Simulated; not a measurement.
# ZnGaSi: a response run at many settings, part 3 of 4

Aim: for ZnGaSi, relax the cell, tighten the relaxation for response calculations and test how the response depends on the settings, sound and unsound.

DFT PBEsol, scalar-relativistic, plane waves, PAW. The cell was made up by rule, so the compound may not exist in this form.

**5. Tight relaxation for the response runs, with the smearing for a metal**

Response functions are second derivatives at a minimum, so forces and stress are first brought close to zero on the mesh and occupations that the response runs use.

File input.yaml:

```yaml
crystal:
  lattice:
    - [4.6121145847, 0.0, 0.0]
    - [-2.3060572923, 3.9942083955, 0.0]
    - [0.0, 0.0, 2.5915854361]
  atoms:
    - { symbol: Zn, position: [0.0, 0.0, 0.0] }
    - { symbol: Ga, position: [0.3333333333, 0.6666666667, 0.5] }
    - { symbol: Si, position: [0.6666666667, 0.3333333333, 0.5] }
basis:
  ecutwfc: 420
kpoints:
  mp_grid: { grid: [12, 12, 12] }
hamiltonian:
  xc: pbesol
scf:
  occupations: { method: fermi_dirac, width: 0.15 }
output:
  forces: true
  stress: true
  eigenvalues: true
relax:
  adjacent_minimum: "off"
  f_tol: 0.001
  max_steps: 60
  cell: { stress_tol: 0.01 }
```

Run with:

```
$ dft run input.yaml --threads 1 --pin off --max-ram 2560MiB --backend cpu --events-out ev --progress --plain --runs-dir out
```

Output, shortened:

```text
Warning: RAYON_NUM_THREADS=1 ignored (pool sized by the plan → 1); use --threads N
[...]
Pseudopotentials: kind: paw
Pseudopotential: Zn, paw, valence charge 12, recommended cutoff 420 eV (normal), Zn.paw
Pseudopotential: Ga, paw, valence charge 13, recommended cutoff 420 eV (normal), Ga.paw
Pseudopotential: Si, paw, valence charge 4, recommended cutoff 420 eV (normal), Si.paw
Functional definition: PBEsol
[...]
Crystal: 3 atoms, lattice volume = 47.742 Å³
[...]
  cell:  # Å, volume = 47.7879 Å³
    - [4.613102053393324, -2.8873808774071256e-11, 0.0]
    - [-2.3065510266716567, 3.9950635685032134, 0.0]
    - [0.0, 0.0, 2.592992335421889]
  atoms:
    - { symbol: Zn, position: [-6.822784973779477e-34, 3.4288400780268335e-34, 0.0] }
    - { symbol: Ga, position: [0.33333333333333337, 0.6666666666666666, 0.49999999999999994] }
    - { symbol: Si, position: [0.6666666666666666, 0.33333333333333326, 0.49999999999999994] }
```

Run time: 61 s. Hardware: 1 thread of Intel Xeon Platinum 8375C at 2.90GHz (Ice Lake), shared host; peak memory 0.51 GiB.

The steps of the relaxation:

| step | energy from step 1 (eV/cell) | largest force component (eV/Å) | pressure (GPa) | volume (Å³) |
| --- | --- | --- | --- | --- |
| 1 | 0.0000 | 0.0000 | 0.08 | 47.74 |
| 2 | 0.0000 | 0.0000 | 0.01 | 47.78 |
| 3 | 0.0000 | 0.0000 | 0.00 | 47.79 |
| 4 | 0.0000 | 0.0000 | 0.00 | 47.79 |

Step 1 is the start. Step 4 repeats the geometry before it on a plane-wave basis chosen anew for that cell, so its energy need not be comparable with the rows above.

|  | before | after | change |
| --- | --- | --- | --- |
| a (Å) | 4.612 | 4.613 | 0.0 % |
| b (Å) | 4.612 | 4.613 | 0.0 % |
| c (Å) | 2.592 | 2.593 | +0.1 % |
| volume (Å³/atom) | 15.91 | 15.93 | +0.1 % |
| shortest distance (Å) | 2.592 | 2.593 | +0.1 % |
| space group (0.01 Å) | P-6m2 | P-6m2 | same |

Forces and stress were held to the start's 12 operations: a distortion of lower symmetry was not tested.

**6. The reference run: phonons at Γ**

File input.yaml:

```yaml
crystal:
  lattice:
    - [4.6131020534, 0.0, 0.0]
    - [-2.3065510267, 3.9950635685, 0.0]
    - [0.0, 0.0, 2.5929923354]
  atoms:
    - { symbol: Zn, position: [0.0, 0.0, 0.0] }
    - { symbol: Ga, position: [0.3333333333, 0.6666666667, 0.5] }
    - { symbol: Si, position: [0.6666666667, 0.3333333333, 0.5] }
basis:
  ecutwfc: 420
kpoints:
  mp_grid: { grid: [12, 12, 12] }
hamiltonian:
  xc: pbesol
scf:
  occupations: { method: fermi_dirac, width: 0.15 }
output:
  eigenvalues: true
phonons:
  method: dfpt
```

Run with:

```
$ dft run input.yaml --threads 1 --pin off --max-ram 2560MiB --backend cpu --events-out ev --progress --plain --runs-dir out
```

Output, shortened:

```text
Warning: RAYON_NUM_THREADS=1 ignored (pool sized by the plan → 1); use --threads N
zone centre: on kpoints.mp_grid the ground state, and the responses unless they are solved on pairs of k-points, stand on 301 of the mesh's 1728 k-points, reduced under 4 symmetry operations, with k and −k counted as one. Each operation leaves every solved displacement unchanged or reverses it
[...]
Pseudopotentials: kind: paw
[...]
  k mesh reduced under 4 symmetry operations, with k and −k counted as one. Each operation leaves every solved displacement unchanged or reverses it
  ASR residual: 7.185e-5 → 0.000e0 eV/Å²; symmetrization residual: 6.388e-6 eV/Å²
  ASR residual per site (eV/Å²): 5.43e-6 1.23e-5 7.18e-5
  Γ frequencies (cm⁻¹): -52.20 0.00 0.00 0.00 73.96 100.72 100.72 188.62 188.62
  non-analytic LO–TO correction: not included (Born effective charges unavailable; polar crystals: no LO–TO splitting at Γ)
```

Run time: 2.1 min. Hardware: 1 thread of Intel Xeon Platinum 8375C at 2.90GHz (Ice Lake), shared host; peak memory 1.2 GiB.

Optical levels at the zone centre, without the three acoustic modes (i: imaginary):

| cm⁻¹ | modes |
| --- | --- |
| 52i | 1 |
| 74 | 1 |
| 101 | 2 |
| 189 | 2 |

**7. Changed: cutoff 600 eV**

Changes to input.yaml since step 6:

```diff
@@ -10,3 +10,3 @@
 basis:
-  ecutwfc: 420
+  ecutwfc: 600
 kpoints:
```

Run with:

```
$ dft run input.yaml --threads 1 --pin off --max-ram 2560MiB --backend cpu --events-out ev --progress --plain --runs-dir out
```

Output, shortened:

```text
[...]
SCF converged after 9 iterations
Free energy (F): -7644.951618 eV
[...]
E sigma→0 (E₀):  -7644.912038 eV
Entropy (-TS):   -0.079160 eV (-26.387 meV/atom)
Fermi energy:    10.460091 eV
[...]
--- Band table (eV; the first three rows and the last of 301) ---
[...]
  k mesh reduced under 4 symmetry operations, with k and −k counted as one. Each operation leaves every solved displacement unchanged or reverses it
  ASR residual: 8.398e-5 → 0.000e0 eV/Å²; symmetrization residual: 4.570e-6 eV/Å²
  ASR residual per site (eV/Å²): 8.40e-5 2.18e-5 7.44e-5
  Γ frequencies (cm⁻¹): -52.01 0.00 0.00 0.00 73.97 100.83 100.83 188.63 188.63
  non-analytic LO–TO correction: not included (Born effective charges unavailable; polar crystals: no LO–TO splitting at Γ)
```

Run time: 3.7 min. Hardware: 1 thread of Intel Xeon Platinum 8375C at 2.90GHz (Ice Lake), shared host; peak memory 1.7 GiB.

**8. The same with first atom moved 0.05 Å along x**

Changes to input.yaml since step 7:

```diff
@@ -6,3 +6,3 @@
   atoms:
-    - { symbol: Zn, position: [0.0, 0.0, 0.0] }
+    - { symbol: Zn, position: [0.0108386937, 0.0, 0.0] }
     - { symbol: Ga, position: [0.3333333333, 0.6666666667, 0.5] }
@@ -10,3 +10,3 @@
 basis:
-  ecutwfc: 600
+  ecutwfc: 420
 kpoints:
@@ -17,2 +17,3 @@
   occupations: { method: fermi_dirac, width: 0.15 }
+  max_iter: 60
 output:
```

Run with:

```
$ dft run input.yaml --threads 1 --pin off --max-ram 2560MiB --backend cpu --events-out ev --progress --plain --runs-dir out
```

Output, shortened:

```text
[...]
SCF converged after 10 iterations
Free energy (F): -7644.946517 eV
[...]
E sigma→0 (E₀):  -7644.906983 eV
Entropy (-TS):   -0.079068 eV (-26.356 meV/atom)
Fermi energy:    10.461011 eV
[...]
--- Band table (eV; the first three rows and the last of 518) ---
[...]
  k mesh reduced under 2 symmetry operations, with k and −k counted as one. Each operation leaves every solved displacement unchanged or reverses it
  ASR residual: 5.469e-5 → 0.000e0 eV/Å²; symmetrization residual: 6.209e-6 eV/Å²
  ASR residual per site (eV/Å²): 2.45e-5 1.22e-5 5.47e-5
  Γ frequencies (cm⁻¹): -51.39 0.00 0.00 0.00 74.25 100.33 101.14 187.12 191.09
  non-analytic LO–TO correction: not included (Born effective charges unavailable; polar crystals: no LO–TO splitting at Γ)
```

Run time: 4.8 min. Hardware: 1 thread of Intel Xeon Platinum 8375C at 2.90GHz (Ice Lake), shared host; peak memory 1.8 GiB.

**9. The same with k mesh 1×1×1**

File input.yaml:

```yaml
crystal:
  lattice:
    - [4.6131020534, 0.0, 0.0]
    - [-2.3065510267, 3.9950635685, 0.0]
    - [0.0, 0.0, 2.5929923354]
  atoms:
    - { symbol: Zn, position: [0.0, 0.0, 0.0] }
    - { symbol: Ga, position: [0.3333333333, 0.6666666667, 0.5] }
    - { symbol: Si, position: [0.6666666667, 0.3333333333, 0.5] }
basis:
  ecutwfc: 420
kpoints:
  mp_grid: { grid: [1, 1, 1] }
hamiltonian:
  xc: pbesol
scf:
  occupations: { method: fermi_dirac, width: 0.15 }
  max_iter: 100
output:
  eigenvalues: true
phonons:
  method: dfpt
```

Run with:

```
$ dft run input.yaml --threads 1 --pin off --max-ram 2560MiB --backend cpu --events-out ev --progress --plain --runs-dir out
```

Output, shortened:

```text
[...]
SCF converged after 12 iterations
Free energy (F): -7646.637497 eV
[...]
E sigma→0 (E₀):  -7646.255833 eV
Entropy (-TS):   -0.763328 eV (-254.443 meV/atom)
Fermi energy:    8.576798 eV
[...]
--- Band table (eV) ---
[...]
  ASR residual: 1.020e-4 → 0.000e0 eV/Å²; symmetrization residual: 7.245e-6 eV/Å²
  ASR residual per site (eV/Å²): 1.02e-4 1.21e-5 1.73e-5
  Γ frequencies (cm⁻¹): -513.93 -513.93 -324.09 -324.09 -37.80 0.00 0.00 0.00 104.97
  non-analytic LO–TO correction: not included (Born effective charges unavailable; polar crystals: no LO–TO splitting at Γ)
```

Run time: 2.3 s. Hardware: 1 thread of Intel Xeon Platinum 8375C at 2.90GHz (Ice Lake), shared host; peak memory 0.39 GiB.

**10. Changed: occupations gaussian, width 0.005 eV**

Changes to input.yaml since step 9:

```diff
@@ -12,3 +12,3 @@
 kpoints:
-  mp_grid: { grid: [1, 1, 1] }
+  mp_grid: { grid: [12, 12, 12] }
 hamiltonian:
@@ -16,4 +16,3 @@
 scf:
-  occupations: { method: fermi_dirac, width: 0.15 }
-  max_iter: 100
+  occupations: { method: gaussian, width: 0.005 }
 output:
```

Run with:

```
$ dft run input.yaml --threads 1 --pin off --max-ram 2560MiB --backend cpu --events-out ev --progress --plain --runs-dir out
```

Output, shortened:

```text
Warning: RAYON_NUM_THREADS=1 ignored (pool sized by the plan → 1); use --threads N
zone centre: on kpoints.mp_grid the ground state, and the responses unless they are solved on pairs of k-points, stand on 301 of the mesh's 1728 k-points, reduced under 4 symmetry operations, with k and −k counted as one. Each operation leaves every solved displacement unchanged or reverses it
[...]
Pseudopotentials: kind: paw
[...]
  k mesh reduced under 4 symmetry operations, with k and −k counted as one. Each operation leaves every solved displacement unchanged or reverses it
  ASR residual: 2.475e-5 → 0.000e0 eV/Å²; symmetrization residual: 4.149e-6 eV/Å²
  ASR residual per site (eV/Å²): 1.63e-5 2.15e-5 2.47e-5
  Γ frequencies (cm⁻¹): -53.13 0.00 0.00 0.00 74.39 96.91 96.91 174.37 174.37
  non-analytic LO–TO correction: not included (Born effective charges unavailable; polar crystals: no LO–TO splitting at Γ)
```

Run time: 2 min. Hardware: 1 thread of Intel Xeon Platinum 8375C at 2.90GHz (Ice Lake), shared host; peak memory 1.2 GiB.

**11. Changed: at most 4 SCF cycles**

Changes to input.yaml since step 10:

```diff
@@ -16,3 +16,4 @@
 scf:
-  occupations: { method: gaussian, width: 0.005 }
+  occupations: { method: fermi_dirac, width: 0.15 }
+  max_iter: 4
 output:
```

Run with:

```
$ dft run input.yaml --threads 1 --pin off --max-ram 2560MiB --backend cpu --events-out ev --progress --plain --runs-dir out
```

Output:

```text
Warning: RAYON_NUM_THREADS=1 ignored (pool sized by the plan → 1); use --threads N
zone centre: on kpoints.mp_grid the ground state, and the responses unless they are solved on pairs of k-points, stand on 301 of the mesh's 1728 k-points, reduced under 4 symmetry operations, with k and −k counted as one. Each operation leaves every solved displacement unchanged or reverses it
Engine: dft, x86_64-unknown-linux-gnu
Pseudopotentials: kind: paw
Pseudopotential: Zn, paw, valence charge 12, recommended cutoff 420 eV (normal), Zn.paw
Pseudopotential: Ga, paw, valence charge 13, recommended cutoff 420 eV (normal), Ga.paw
Pseudopotential: Si, paw, valence charge 4, recommended cutoff 420 eV (normal), Si.paw
Functional definition: PBEsol
  exchange = pbesol_x
  correlation = pbesol_c
Crystal: 3 atoms, lattice volume = 47.788 Å³
Basis set: ecut = 420 eV, 915 PW (Γ), exchange–correlation on 64×64×36 points (8 copies of the dense FFT grid, shifted against one another)
Bands: 19, of which v1, the nominal top of the filled ones, is band 15 counted from 1 (14 counted from 0)
Symmetry: 12 space group operations
k-points: 301 of 1728 (irreducible under 4 space group operations, time reversal used)
Non-local potential: Zn, projectors of the file, l = 0: 2, l = 1: 2, l = 2: 3, l = 3: 1
Non-local potential: Ga, projectors of the file, l = 0: 2, l = 1: 2, l = 2: 3, l = 3: 1
Non-local potential: Si, projectors of the file, l = 0: 2, l = 1: 2, l = 2: 2
PAW form: soft (Blöchl's): semilocal exchange-correlation on the pseudo side does not see the compensation charge
PAW frozen core: Zn, regenerated for the run's functional, and the local potential with it (the file was generated under x = pbe(κ = 0.804, μ = 0.2195149727645171), c = pbe(β = 0.06672455060314922))
PAW frozen core: Ga, regenerated for the run's functional, and the local potential with it (the file was generated under x = pbe(κ = 0.804, μ = 0.2195149727645171), c = pbe(β = 0.06672455060314922))
PAW frozen core: Si, regenerated for the run's functional, and the local potential with it (the file was generated under x = pbe(κ = 0.804, μ = 0.2195149727645171), c = pbe(β = 0.06672455060314922))
PAW one-centre angular grid: Zn, 590 points (default); XC on 64 Gauss nodes
PAW one-centre angular grid: Ga, 590 points (default); XC on 64 Gauss nodes
PAW one-centre angular grid: Si, 110 points (default); XC on 64 Gauss nodes
Initial density: superposition of atomic densities (neutral atoms: chi_scale 0, normalization atom), corrected by the library's trained network
Initial wavefunctions: pseudopotential atomic-orbital guess
Functional: x = pbesol(κ = 0.804, μ = 0.12345679012345678), c = pbesol(β = 0.046)
SCF iter   1: F=—  HF=-7644.951291 eV  |F-HF|=—  |Δ(HF+E_count)|=         —  Δρ=3.86e-3  dr2=8.21e-3  ethr=1.77e-3  ⟨swp⟩=5.1  Hψ=28480  notcnv=0
preconditioner: auto → none  [metal: Δε(μ)=0.018 eV  Ē_g=12.978 eV  σ=0.150 eV  W_gap=0.03  n_scr=8 (ndim 8)  ℏωp=28.9 eV  f_vac=0.000  D(μ)=1.07/eV (n_scr^D=6)  sad-step TF]
SCF iter   2: F=—  HF=-7644.949173 eV  |F-HF|=—  |Δ(HF+E_count)|=   2.12e-3  Δρ=1.82e-3  dr2=2.19e-3  ethr=2.83e-5  ⟨swp⟩=3.1  Hψ=38089  notcnv=0
SCF iter   3: F=—  HF=-7644.948475 eV  |F-HF|=—  |Δ(HF+E_count)|=   6.98e-4  Δρ=8.89e-4  dr2=4.50e-4  ethr=7.55e-6  ⟨swp⟩=3.3  Hψ=35273  notcnv=0
SCF iter   4: F=—  HF=-7644.948359 eV  |F-HF|=—  |Δ(HF+E_count)|=   1.16e-4  Δρ=2.52e-4  dr2=2.50e-5  ethr=1.55e-6  ⟨swp⟩=3.0  Hψ=33760  notcnv=0
Error: did not converge after 4 iterations: dr2 = 2.50e-5 (threshold 1.00e-11), under the density mixer `msr1`, which `scf.mixing.algorithm: auto` chose by the deck's other keys (type `scf.mixing.algorithm: msr1` to keep it); raise `scf.max_iter`, which need not help a stalled SCF, or adjust the mixing (`scf.mixing`) or, under a smearing, its width (`scf.occupations.width`, in either direction: another width is another result); this SCF holds its density and magnetisation to the symmetry operations that it keeps, and cannot end on a state that breaks one of them: if the state sought breaks one, re-run with `crystal.symmetry.detect: false`, without `crystal.symmetry.time_reversal: true`, on a non-collinear deck whose state breaks time reversal, with `crystal.symmetry.time_reversal: false` beside it (there exact exchange or a DFT+U term alone can polarise the run; a magnetic state wants starting moments), where the deck allows it (that run may end on another state, and need not converge either); this run sums exchange and correlation on more points than the dense box has (`basis.xc_grid`), where a deck that converges on the dense box may not converge: try another level (where the key is left out runs that use forces, runs that use the stress, dielectric runs by a finite field, finite-displacement phonons, runs of phonons.displacement_patterns under a GGA or a meta-GGA, phonons by method: dfpt, dielectric runs by the response, runs on support functions, runs on PAW files under a meta-GGA or a hybrid on one, runs at kind: all_electron or under a hybrid on a GGA, runs under a text's formulas of a gradient, and runs on PAW files that evaluate rPW86 or Becke's exchange or LYP's correlation can take a finer level, which can go by the root key accuracy; a number is taken as typed), or, where it is served, `1`, the dense box, on which forces and the stress change with where the atoms sit on the grid; a lower level also moves a field's Born charges, by the response (dielectric, § Limitations, in the input reference) or by a finite field; under a meta-GGA, try another mixer (`scf.mixing.algorithm: anderson` or `broyden`); mind that the stability of the state on which such a run converges can go unchecked at the default of `scf.lower_state_search`; see `basis.xc_grid`, Limitations; the deck sets no `scf.convergence.dr2_threshold`, so that threshold comes from the default of the ground state of a `phonons.method: dfpt` run, which is tighter than a plain SCF's — the other mixer that `auto` picks from is left to try (`scf.mixing.algorithm: broyden`); it can need more iterations, either can converge an SCF that the other leaves open, and the two can end on different states; the input reference at `scf.mixing.algorithm` says more, and from which start to try it
```

It took 20 s on 1 thread of Intel Xeon Platinum 8375C at 2.90GHz (Ice Lake), shared host; peak memory 0.59 GiB.

The run did not end at a result.

**12. The same with occupations gaussian, width 1.5 eV**

Changes to input.yaml since step 11:

```diff
@@ -16,4 +16,4 @@
 scf:
-  occupations: { method: fermi_dirac, width: 0.15 }
-  max_iter: 4
+  occupations: { method: gaussian, width: 1.5 }
+  max_iter: 60
 output:
```

Run with:

```
$ dft run input.yaml --threads 1 --pin off --max-ram 2560MiB --backend cpu --events-out ev --progress --plain --runs-dir out
```

Output, shortened:

```text
Warning: RAYON_NUM_THREADS=1 ignored (pool sized by the plan → 1); use --threads N
band count auto-derived: 22 (N_el = 29.0; filled up to band 15; 19 by the electrons, moments and atoms)
zone centre: on kpoints.mp_grid the ground state, and the responses unless they are solved on pairs of k-points, stand on 301 of the mesh's 1728 k-points, reduced under 4 symmetry operations, with k and −k counted as one. Each operation leaves every solved displacement unchanged or reverses it
[...]
  k mesh reduced under 4 symmetry operations, with k and −k counted as one. Each operation leaves every solved displacement unchanged or reverses it
  ASR residual: 3.029e-5 → 0.000e0 eV/Å²; symmetrization residual: 4.937e-6 eV/Å²
  ASR residual per site (eV/Å²): 3.03e-5 7.54e-6 8.84e-6
  Γ frequencies (cm⁻¹): -54.85 0.00 0.00 0.00 73.18 107.19 107.19 193.79 193.79
  non-analytic LO–TO correction: not included (Born effective charges unavailable; polar crystals: no LO–TO splitting at Γ)
```

It took 2.8 min on 1 thread of Intel Xeon Platinum 8375C at 2.90GHz (Ice Lake), shared host; peak memory 1.4 GiB.

**13. Changed: k mesh 4×4×4**

Changes to input.yaml since step 12:

```diff
@@ -12,3 +12,3 @@
 kpoints:
-  mp_grid: { grid: [12, 12, 12] }
+  mp_grid: { grid: [4, 4, 4] }
 hamiltonian:
@@ -16,4 +16,3 @@
 scf:
-  occupations: { method: gaussian, width: 1.5 }
-  max_iter: 60
+  occupations: { method: fermi_dirac, width: 0.15 }
 output:
```

Run with:

```
$ dft run input.yaml --threads 1 --pin off --max-ram 2560MiB --backend cpu --events-out ev --progress --plain --runs-dir out
```

Output, shortened:

```text
[...]
SCF converged after 10 iterations
Free energy (F): -7644.631938 eV
[...]
E sigma→0 (E₀):  -7644.561453 eV
Entropy (-TS):   -0.140971 eV (-46.990 meV/atom)
Fermi energy:    10.777071 eV
[...]
--- Band table (eV; the first three rows and the last of 21) ---
[...]
  k mesh reduced under 4 symmetry operations, with k and −k counted as one. Each operation leaves every solved displacement unchanged or reverses it
  ASR residual: 3.892e-5 → 0.000e0 eV/Å²; symmetrization residual: 7.751e-6 eV/Å²
  ASR residual per site (eV/Å²): 3.23e-5 3.89e-5 2.31e-5
  Γ frequencies (cm⁻¹): -75.72 0.00 0.00 0.00 74.39 105.11 105.11 199.04 199.04
  non-analytic LO–TO correction: not included (Born effective charges unavailable; polar crystals: no LO–TO splitting at Γ)
```

Wall time 12 s (1 thread of Intel Xeon Platinum 8375C at 2.90GHz (Ice Lake), shared host); peak memory 0.49 GiB.

(Part 3 of 4 ends here.)
